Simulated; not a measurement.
# AlCl2F: molecular dynamics

Purpose: to follow the molecule's vibrations and see whether its bonds hold. The start is relaxed first. Runs: 166 steps of 2 fs at constant energy, with velocities drawn for 3000 K; 166 steps of 2 fs at constant energy (fourth-order Milne integrator), with velocities drawn for 500 K; 40 steps of 12 fs under a Langevin thermostat at 100 K.

All numbers below are computed with an electronic-structure code (RKS PBE0/def2-SVP).

## Step 1: The structure to begin with

Bond lengths: Al1–Cl2 2.230 Å, Al1–Cl3 2.230 Å, Al1–F4 1.690 Å. Angles: Cl2–Al1–Cl3 120.0°, Cl2–Al1–F4 120.0°, Cl3–Al1–F4 120.0°.

As a file:

```xyz
4

Al    0.0000    0.0000    0.0000
Cl    0.0000    0.0000    2.2300
Cl    1.9312    0.0000   -1.1150
F    -1.4635    0.0000   -0.8450
```

## Step 2: Relaxing the start

input.yaml reads:

```yaml
crystal:
  periodic: [false, false, false]
  atoms:
    - { symbol: Al, position_ang: [0.0, 0.0, 0.0] }
    - { symbol: Cl, position_ang: [0.0, 0.0, 2.23] }
    - { symbol: Cl, position_ang: [1.9312, 0.0, -1.115] }
    - { symbol: F, position_ang: [-1.4635, 0.0, -0.845] }
basis:
  gaussian: { orbitals: def2-SVP }
hamiltonian:
  xc: pbe0
relax:
  f_tol: 0.02
  max_steps: 40
```

Run with:

```console
$ dft run input.yaml --threads 1 --pin off --max-ram 2048MiB --backend cpu --events-out ev --progress --plain --runs-dir out
```

Output, shortened:

```text
Warning: RAYON_NUM_THREADS=1 ignored (pool sized by the plan → 1); use --threads N
[...]
Functional definition: PBE0
[...]
650 factors; integrals over basis functions are off by at most 2.9e-4 eV
[...]
mean field -34338.47128543 eV, -1261.9155442878 hartree, gradient 2.9e-5 eV, S^2 0.000000; 0 other end points of the search recorded, 0 dependent functions left out
[...]
reference -34338.47131041 eV, -1261.9155452056 hartree; 28, 28 occupied and 40, 40 virtual orbitals, 650 factors
relax step   1: F+E_penalty+E_count = -34338.47128543 eV  Δ(F+E_penalty+E_count) = +0.000e0 eV  max|allowed force component| = 2.207e0 eV/Å  Δτ_max = 0.0000 Å  (26 SCF iters, accepted)
[...]
relax step   4: F+E_penalty+E_count = -34338.88679234 eV  Δ(F+E_penalty+E_count) = -1.576e-3 eV  max|allowed force component| = 2.458e-2 eV/Å  Δτ_max = 0.0077 Å  (24 SCF iters, accepted)
[...]
relax step   5: F+E_penalty+E_count = -34338.88680732 eV  Δ(F+E_penalty+E_count) = -1.498e-5 eV  max|allowed force component| = 1.420e-3 eV/Å  Δτ_max = 0.0006 Å  (20 SCF iters, accepted)
650 factors; integrals over basis functions are off by at most 2.7e-4 eV
mean field -34338.88680732 eV, -1261.9308144354 hartree, gradient 5.1e-5 eV, S^2 0.000000; 1 other end points of the search recorded, 0 dependent functions left out
[...]
reference -34338.88683229 eV, -1261.9308153530 hartree; 28, 28 occupied and 40, 40 virtual orbitals, 650 factors
Total energy: -34338.88683229 eV, -1261.9308153530 hartree
Atom 0 at     0.037863     0.000000     0.021853 Å, force    -0.001420    -0.000000    -0.000822 eV/Å
Atom 1 at     0.005137    -0.000000     2.094152 Å, force     0.000652    -0.000000    -0.000125 eV/Å
Atom 2 at     1.816169    -0.000000    -1.042629 Å, force     0.000217     0.000000     0.000628 eV/Å
Atom 3 at    -1.391469    -0.000000    -0.803377 Å, force     0.000552    -0.000000     0.000319 eV/Å
Dipole moment:     0.082693     0.000000     0.047743 e Å
```

Run time: 11 s. Hardware: 1 thread of Arm Neoverse V2, shared host; peak memory 0.13 GiB.

Step by step:

```
step  energy from step 1 (eV)  largest force component (eV/Å)
   1                   0.0000                          2.2067
   2                  -0.3988                          0.5455
   3                  -0.4139                          0.2672
   4                  -0.4155                          0.0246
   5                  -0.4155                          0.0014
```

Step 1 is the start.

After: Bond lengths: Al1–Cl2 2.073 Å, Al1–Cl3 2.073 Å, Al1–F4 1.650 Å. Angles: Cl2–Al1–Cl3 121.8°, Cl2–Al1–F4 119.1°, Cl3–Al1–F4 119.1°.

## Step 3: Run 1

166 steps of 2 fs at constant energy, with velocities drawn for 3000 K, from the relaxed start.

input.yaml reads:

```yaml
crystal:
  periodic: [false, false, false]
  atoms:
    - { symbol: Al, position_ang: [0.037863, 0.0, 0.021853] }
    - { symbol: Cl, position_ang: [0.005137, 0.0, 2.094152] }
    - { symbol: Cl, position_ang: [1.816169, 0.0, -1.042629] }
    - { symbol: F, position_ang: [-1.391469, 0.0, -0.803377] }
basis:
  gaussian: { orbitals: def2-SVP }
hamiltonian:
  xc: pbe0
md:
  timestep: 2.0
  n_steps: 166
  ensemble: nve
  temperature: 3000.0
  initial_velocities: maxwell_boltzmann
  seed: 898647
```

Run with:

```console
$ dft run input.yaml --threads 1 --pin off --max-ram 2048MiB --backend cpu --events-out ev --progress --plain --runs-dir out
```

Output, shortened:

```text
Warning: RAYON_NUM_THREADS=1 ignored (pool sized by the plan → 1); use --threads N
[...]
Functional definition: PBE0
[...]
646 factors; integrals over basis functions are off by at most 4.1e-4 eV
[...]
mean field -34338.88680795 eV, -1261.9308144589 hartree, gradient 1.9e-5 eV, S^2 0.000000; 0 other end points of the search recorded, 0 dependent functions left out
[...]
reference -34338.88683292 eV, -1261.9308153764 hartree; 28, 28 occupied and 40, 40 virtual orbitals, 646 factors
md step     0: t =     0.00 fs  T =  3000.0 K  F+E_penalty+E_count = -34338.88680795 eV  E_kin = 0.775560 eV  conserved = -34338.11124796 eV  (25 SCF iters)
[...]
md step    21: t =    42.00 fs  T =   642.5 K  F+E_penalty+E_count = -34338.27567249 eV  E_kin = 0.166102 eV  conserved = -34338.10957089 eV  (28 SCF iters)
[...]
md step    42: t =    84.00 fs  T =  2314.8 K  F+E_penalty+E_count = -34338.70900626 eV  E_kin = 0.598417 eV  conserved = -34338.11058887 eV  (28 SCF iters)
[...]
md step    63: t =   126.00 fs  T =  1300.5 K  F+E_penalty+E_count = -34338.44636906 eV  E_kin = 0.336195 eV  conserved = -34338.11017395 eV  (28 SCF iters)
[...]
md step    82: t =   164.00 fs  T =  1674.6 K  F+E_penalty+E_count = -34338.54382513 eV  E_kin = 0.432913 eV  conserved = -34338.11091239 eV  (28 SCF iters)
md step    83: t =   166.00 fs  T =  1609.6 K  F+E_penalty+E_count = -34338.52742839 eV  E_kin = 0.416118 eV  conserved = -34338.11131031 eV  (28 SCF iters)
```

## Step 4: The log goes on: dynamics from the start

The log, continued, shortened:

```text
md step    84: t =   168.00 fs  T =  1485.9 K  F+E_penalty+E_count = -34338.49501008 eV  E_kin = 0.384131 eV  conserved = -34338.11087861 eV  (28 SCF iters)
[...]
md step   104: t =   208.00 fs  T =  1612.8 K  F+E_penalty+E_count = -34338.52751652 eV  E_kin = 0.416946 eV  conserved = -34338.11057054 eV  (28 SCF iters)
[...]
md step   124: t =   248.00 fs  T =  1626.9 K  F+E_penalty+E_count = -34338.53083735 eV  E_kin = 0.420597 eV  conserved = -34338.11023988 eV  (28 SCF iters)
[...]
md step   144: t =   288.00 fs  T =  1407.0 K  F+E_penalty+E_count = -34338.47422251 eV  E_kin = 0.363726 eV  conserved = -34338.11049681 eV  (28 SCF iters)
[...]
md step   164: t =   328.00 fs  T =  1959.5 K  F+E_penalty+E_count = -34338.61701125 eV  E_kin = 0.506577 eV  conserved = -34338.11043448 eV  (28 SCF iters)
[...]
md step   165: t =   330.00 fs  T =  1686.6 K  F+E_penalty+E_count = -34338.54558057 eV  E_kin = 0.436030 eV  conserved = -34338.10955061 eV  (28 SCF iters)
[...]
md step   166: t =   332.00 fs  T =  1443.1 K  F+E_penalty+E_count = -34338.48191159 eV  E_kin = 0.373067 eV  conserved = -34338.10884501 eV  (24 SCF iters)
Total energy: -34338.48193643 eV, -1261.9159357048 hartree
Atom 0 at    -0.010611     0.076952    -0.046365 Å, force    -0.071382    -0.452032    -2.789913 eV/Å
Atom 1 at    -0.049184    -0.036739     1.919822 Å, force    -0.057660     0.005896     2.586673 eV/Å
Atom 2 at     2.000976     0.010769    -0.854580 Å, force    -1.515065     0.161053     0.112034 eV/Å
Atom 3 at    -1.566106    -0.060830    -0.732093 Å, force     1.644107     0.285083     0.091206 eV/Å
Dipole moment:     0.047482     0.125677    -0.021348 e Å
```

It took 5.4 min on 1 thread of Arm Neoverse V2, shared host; peak memory 0.13 GiB.

## Step 5: What the atoms did

The trajectory, every 9 steps (energies from step 0):

```
time (fs)  T (K)  potential energy change (meV/atom)  total energy change (meV/atom)
      0.0   3000                                 0.0                            0.00
     18.0   1657                                87.1                            0.29
     36.0    631                               153.6                            0.47
     54.0    946                               133.1                            0.35
     72.0   2180                                53.2                            0.24
     90.0   1759                                80.7                            0.52
    108.0   1450                               100.5                            0.31
    126.0   1300                               110.1                            0.27
    144.0   1280                               111.7                            0.59
    162.0   1702                                84.2                            0.30
    180.0   1354                               106.6                            0.20
    198.0    789                               143.6                            0.74
    216.0   1941                                68.6                            0.16
    234.0   2298                                45.5                            0.16
    252.0   1104                               123.2                            0.62
    270.0    683                               150.0                            0.22
    288.0   1407                               103.1                            0.19
    306.0   2219                                50.9                            0.44
    324.0   2400                                38.8                           -0.02
    332.0   1443                               101.2                            0.60
```

time (fs), T (K) and a bar:
```
      0.0       3000 ##############################
     14.0       1796 ################
     28.0       1030 #######
     44.0        677 ###
     58.0       1049 ########
     72.0       2180 #####################
     86.0       2122 ####################
    102.0       1631 ##############
    116.0       1122 ########
    130.0       1475 #############
    144.0       1280 ##########
    158.0       1799 ################
    174.0       1117 ########
    188.0       1433 ############
    202.0       1023 #######
    216.0       1941 ##################
    230.0       2158 ####################
    246.0       1903 #################
    260.0        898 ######
    274.0        383 
    288.0       1407 ############
    304.0       2133 ####################
    318.0       2600 #########################
    332.0       1443 ############
```

Maxima of the velocity power spectrum (cm⁻¹, relative height; resolution about 200 cm⁻¹): 180 (100), 450 (10), 600 (21), 850 (13).

## Step 6: Frames from the trajectory

Extended XYZ, with forces in eV/Å:

```xyz
4
time_fs=42.0 T=643 dE=0.6111
Al    0.207    0.057   -0.019   -0.085   -0.338    1.584
Cl   -0.258   -0.015    2.108    1.265    0.143   -0.777
Cl    1.947   -0.013   -1.235   -0.908    0.112    0.677
F    -1.385   -0.028   -0.411   -0.271    0.083   -1.484
4
time_fs=84.0 T=2315 dE=0.1778
Al    0.119   -0.037    0.064   -0.288    0.154    1.757
Cl   -0.089    0.012    2.179    0.228   -0.078   -0.946
Cl    1.746    0.010   -1.123    1.398   -0.036   -0.406
F    -1.200    0.013   -0.871   -1.337   -0.040   -0.405
4
time_fs=124.0 T=1180 dE=0.4722
Al   -0.176   -0.059    0.045    2.951    0.328    0.330
Cl    0.157    0.017    2.144   -0.812   -0.117   -0.844
Cl    1.761    0.022   -0.920   -0.910   -0.136    0.492
F    -1.268    0.009   -1.157   -1.228   -0.076    0.022
4
time_fs=166.0 T=1610 dE=0.3594
Al   -0.095    0.057   -0.076    1.541   -0.226   -1.081
Cl    0.107   -0.009    1.897   -0.362    0.044    2.369
Cl    1.894    0.000   -0.768   -0.545    0.112   -0.644
F    -1.538   -0.063   -0.808   -0.634    0.070   -0.644
4
time_fs=208.0 T=1613 dE=0.3593
Al    0.075    0.024   -0.133   -0.779   -0.191    1.797
Cl   -0.131   -0.012    2.013    0.503    0.071   -0.909
Cl    2.001    0.016   -0.955   -0.683    0.038   -0.119
F    -1.534   -0.042   -0.596    0.959    0.083   -0.770
4
time_fs=248.0 T=1627 dE=0.3560
Al    0.202   -0.087    0.085   -2.322    0.441    1.346
Cl   -0.233    0.012    2.203    0.568   -0.191   -1.401
Cl    1.782    0.041   -1.130    1.857   -0.044   -0.513
F    -1.116    0.024   -0.932   -0.102   -0.205    0.568
4
time_fs=290.0 T=1640 dE=0.3521
Al    0.083    0.012    0.156    0.336   -0.093   -1.923
Cl   -0.174   -0.019    2.218    0.059    0.029   -0.352
Cl    1.794    0.025   -1.132   -0.134    0.031    1.101
F    -1.079   -0.028   -1.058   -0.261    0.034    1.174
4
time_fs=332.0 T=1443 dE=0.4049
Al   -0.011    0.077   -0.046   -0.071   -0.452   -2.790
Cl   -0.049   -0.037    1.920   -0.058    0.006    2.587
Cl    2.001    0.011   -0.855   -1.515    0.161    0.112
F    -1.566   -0.061   -0.732    1.644    0.285    0.091
```

Reading of run 1. The temperature starts at 3000 K and averages 1577 K in the second half, where it ranges from 299 to 2613 K; a mean near half the start is what vibrations about a minimum give, since they share energy equally between motion and strain. The total energy strays from its start by at most 0.75 meV/atom, 0.7 % of the mean kinetic energy, so a step of 2 fs is short enough over this time. No bond forms or breaks.

## Step 7: Run 2

166 steps of 2 fs at constant energy (fourth-order milne integrator), with velocities drawn for 500 K, starting from the last frame of an earlier run, with new velocities.

input.yaml reads:

```yaml
crystal:
  periodic: [false, false, false]
  atoms:
    - { symbol: Al, position_ang: [-0.010611, 0.076952, -0.046365] }
    - { symbol: Cl, position_ang: [-0.049184, -0.036739, 1.919822] }
    - { symbol: Cl, position_ang: [2.000976, 0.010769, -0.85458] }
    - { symbol: F, position_ang: [-1.566106, -0.06083, -0.732093] }
basis:
  gaussian: { orbitals: def2-SVP }
hamiltonian:
  xc: pbe0
md:
  timestep: 2.0
  n_steps: 166
  ensemble: nve_milne
  temperature: 500.0
  initial_velocities: maxwell_boltzmann
  seed: 414093
```

Run with:

```console
$ dft run input.yaml --threads 1 --pin off --max-ram 2048MiB --backend cpu --events-out ev --progress --plain --runs-dir out
```

Output, shortened:

```text
Warning: RAYON_NUM_THREADS=1 ignored (pool sized by the plan → 1); use --threads N
[...]
Functional definition: PBE0
[...]
649 factors; integrals over basis functions are off by at most 3.7e-4 eV
[...]
mean field -34338.48191860 eV, -1261.9159350496 hartree, gradient 7.6e-5 eV, S^2 0.000000; 0 other end points of the search recorded, 0 dependent functions left out
[...]
reference -34338.48194324 eV, -1261.9159359551 hartree; 28, 28 occupied and 40, 40 virtual orbitals, 649 factors
md step     0: t =     0.00 fs  T =   500.0 K  F+E_penalty+E_count = -34338.48191860 eV  E_kin = 0.129260 eV  conserved = -34338.35265860 eV  (23 SCF iters)
[...]
md step    21: t =    42.00 fs  T =  1735.7 K  F+E_penalty+E_count = -34338.80169049 eV  E_kin = 0.448701 eV  conserved = -34338.35298918 eV  (28 SCF iters)
[...]
md step    42: t =    84.00 fs  T =   614.6 K  F+E_penalty+E_count = -34338.51188610 eV  E_kin = 0.158874 eV  conserved = -34338.35301234 eV  (28 SCF iters)
[...]
md step    63: t =   126.00 fs  T =  1332.9 K  F+E_penalty+E_count = -34338.69761250 eV  E_kin = 0.344582 eV  conserved = -34338.35303032 eV  (28 SCF iters)
[...]
md step    82: t =   164.00 fs  T =   948.7 K  F+E_penalty+E_count = -34338.59820914 eV  E_kin = 0.245257 eV  conserved = -34338.35295248 eV  (28 SCF iters)
md step    83: t =   166.00 fs  T =   941.6 K  F+E_penalty+E_count = -34338.59641188 eV  E_kin = 0.243428 eV  conserved = -34338.35298416 eV  (28 SCF iters)
```

## Step 8: More of the same log: dynamics from the last frame of an earlier run

Output, continued, shortened:

```text
md step    84: t =   168.00 fs  T =   889.1 K  F+E_penalty+E_count = -34338.58289625 eV  E_kin = 0.229858 eV  conserved = -34338.35303824 eV  (28 SCF iters)
[...]
md step   104: t =   208.00 fs  T =   802.6 K  F+E_penalty+E_count = -34338.56057975 eV  E_kin = 0.207498 eV  conserved = -34338.35308147 eV  (28 SCF iters)
[...]
md step   124: t =   248.00 fs  T =   388.7 K  F+E_penalty+E_count = -34338.45349795 eV  E_kin = 0.100491 eV  conserved = -34338.35300716 eV  (29 SCF iters)
[...]
md step   144: t =   288.00 fs  T =  1279.1 K  F+E_penalty+E_count = -34338.68372005 eV  E_kin = 0.330678 eV  conserved = -34338.35304235 eV  (24 SCF iters)
[...]
md step   164: t =   328.00 fs  T =   482.1 K  F+E_penalty+E_count = -34338.47767666 eV  E_kin = 0.124627 eV  conserved = -34338.35304979 eV  (28 SCF iters)
[...]
md step   165: t =   330.00 fs  T =   645.3 K  F+E_penalty+E_count = -34338.51979863 eV  E_kin = 0.166836 eV  conserved = -34338.35296313 eV  (28 SCF iters)
[...]
md step   166: t =   332.00 fs  T =   749.0 K  F+E_penalty+E_count = -34338.54664365 eV  E_kin = 0.193640 eV  conserved = -34338.35300350 eV  (24 SCF iters)
Total energy: -34338.54666882 eV, -1261.9183145761 hartree
Atom 0 at     0.102891    -0.057896    -0.022879 Å, force     0.790122     0.385783     0.417685 eV/Å
Atom 1 at    -0.206291    -0.059501     2.073953 Å, force     0.651829    -0.093473    -0.481816 eV/Å
Atom 2 at     2.006444     0.096383    -1.098087 Å, force    -1.699557    -0.210403     0.868228 eV/Å
Atom 3 at    -1.444352     0.013402    -0.598678 Å, force     0.257606    -0.081907    -0.804098 eV/Å
Dipole moment:     0.172743    -0.085491    -0.116215 e Å
```

It took 5.3 min on 1 thread of Arm Neoverse V2, shared host; peak memory 0.13 GiB.

## Step 9: The trajectory

The trajectory, every 12 steps (energies from step 0):

```
time (fs)  T (K)  potential energy change (meV/atom)  total energy change (meV/atom)
      0.0    500                                 0.0                            0.00
     24.0    904                               -26.2                           -0.09
     48.0   1160                               -42.7                           -0.09
     72.0   1019                               -33.6                           -0.11
     96.0    927                               -27.7                           -0.06
    120.0   1591                               -70.6                           -0.10
    144.0   1506                               -65.1                           -0.08
    168.0    889                               -25.2                           -0.09
    192.0   1314                               -52.7                           -0.08
    216.0   1419                               -59.5                           -0.11
    240.0    499                                 0.0                           -0.08
    264.0    980                               -31.1                           -0.10
    288.0   1279                               -50.5                           -0.10
    312.0    883                               -24.9                           -0.09
    332.0    749                               -16.2                           -0.09
```

time (fs), T (K) and a bar:
```
      0.0        500 ######
     14.0        892 ##############
     28.0        670 ##########
     44.0       1579 ############################
     58.0       1193 #####################
     72.0       1019 #################
     86.0        734 ###########
    102.0        549 #######
    116.0       1487 ###########################
    130.0       1003 #################
    144.0       1506 ###########################
    158.0        715 ###########
    174.0        666 ##########
    188.0       1050 ##################
    202.0       1455 ##########################
    216.0       1419 #########################
    230.0        951 ################
    246.0        323 ###
    260.0        976 ################
    274.0       1657 ##############################
    288.0       1279 ######################
    304.0       1247 ######################
    318.0        185 
    332.0        749 ###########
```

Maxima of the velocity power spectrum (cm⁻¹, relative height; resolution about 200 cm⁻¹): 200 (100), 450 (21), 650 (43), 930 (15).

## Step 10: Snapshots as a file

Positions (Å) and forces (eV/Å):

```xyz
4
time_fs=42.0 T=1736 dE=-0.3198
Al    0.015   -0.123   -0.019    1.010    0.615   -0.048
Cl   -0.069   -0.006    2.030   -0.062   -0.192    0.451
Cl    1.901    0.065   -0.924   -0.486   -0.242    0.053
F    -1.379    0.065   -0.847   -0.462   -0.182   -0.456
4
time_fs=84.0 T=615 dE=-0.0300
Al    0.057   -0.015    0.022   -0.085    0.017    2.653
Cl   -0.105   -0.043    2.237    0.055    0.005   -2.154
Cl    1.772    0.043   -1.038    1.466    0.002   -0.273
F    -1.130    0.021   -1.079   -1.437   -0.024   -0.227
4
time_fs=124.0 T=1477 dE=-0.2530
Al    0.117    0.122    0.009   -0.548   -0.574    1.862
Cl   -0.155   -0.082    2.108    0.307    0.282   -0.791
Cl    1.841    0.020   -1.026    1.164    0.149   -0.471
F    -1.252   -0.058   -0.842   -0.922    0.142   -0.600
4
time_fs=166.0 T=942 dE=-0.1145
Al    0.042   -0.029   -0.067   -0.144    0.237   -0.221
Cl   -0.119   -0.047    2.007    0.288   -0.056    0.052
Cl    2.020    0.060   -0.964   -1.636   -0.106    0.407
F    -1.546    0.018   -0.662    1.493   -0.075   -0.239
4
time_fs=208.0 T=803 dE=-0.0787
Al   -0.005   -0.085    0.049   -1.170    0.508   -4.155
Cl    0.021   -0.042    1.984   -0.282   -0.088    3.493
Cl    1.826    0.074   -0.875    0.374   -0.115   -0.360
F    -1.378    0.061   -0.949    1.079   -0.305    1.022
4
time_fs=248.0 T=389 dE=0.0284
Al   -0.060    0.054    0.046   -0.516   -0.427   -1.215
Cl    0.049   -0.082    2.201   -0.484    0.162   -1.496
Cl    1.795    0.050   -0.957   -0.320    0.093    0.372
F    -1.295   -0.015   -1.196    1.320    0.173    2.339
4
time_fs=290.0 T=1476 dE=-0.2526
Al    0.137    0.046    0.020   -2.641   -0.277    0.322
Cl   -0.117   -0.080    2.047    0.190    0.050    0.653
Cl    1.828    0.062   -1.003    1.897    0.098   -1.035
F    -1.325   -0.032   -0.787    0.554    0.130    0.060
4
time_fs=332.0 T=749 dE=-0.0647
Al    0.103   -0.058   -0.023    0.790    0.386    0.418
Cl   -0.206   -0.059    2.074    0.652   -0.093   -0.482
Cl    2.006    0.096   -1.098   -1.700   -0.210    0.868
F    -1.444    0.013   -0.599    0.258   -0.082   -0.804
```

On run 2: The temperature starts at 500 K and averages 993 K in the second half, where it ranges from 70 to 1707 K; the start was no minimum (force components up to 2.8 eV/Å), and the potential energy that it sheds (32 meV/atom) turns into motion, which in so few atoms is no thermal temperature. The total energy strays from its start by at most 0.25 meV/atom, 0.4 % of the mean kinetic energy, so a step of 2 fs is short enough over this time. The bonding pattern survives the run.

(Part 1 of 2 ends here.)
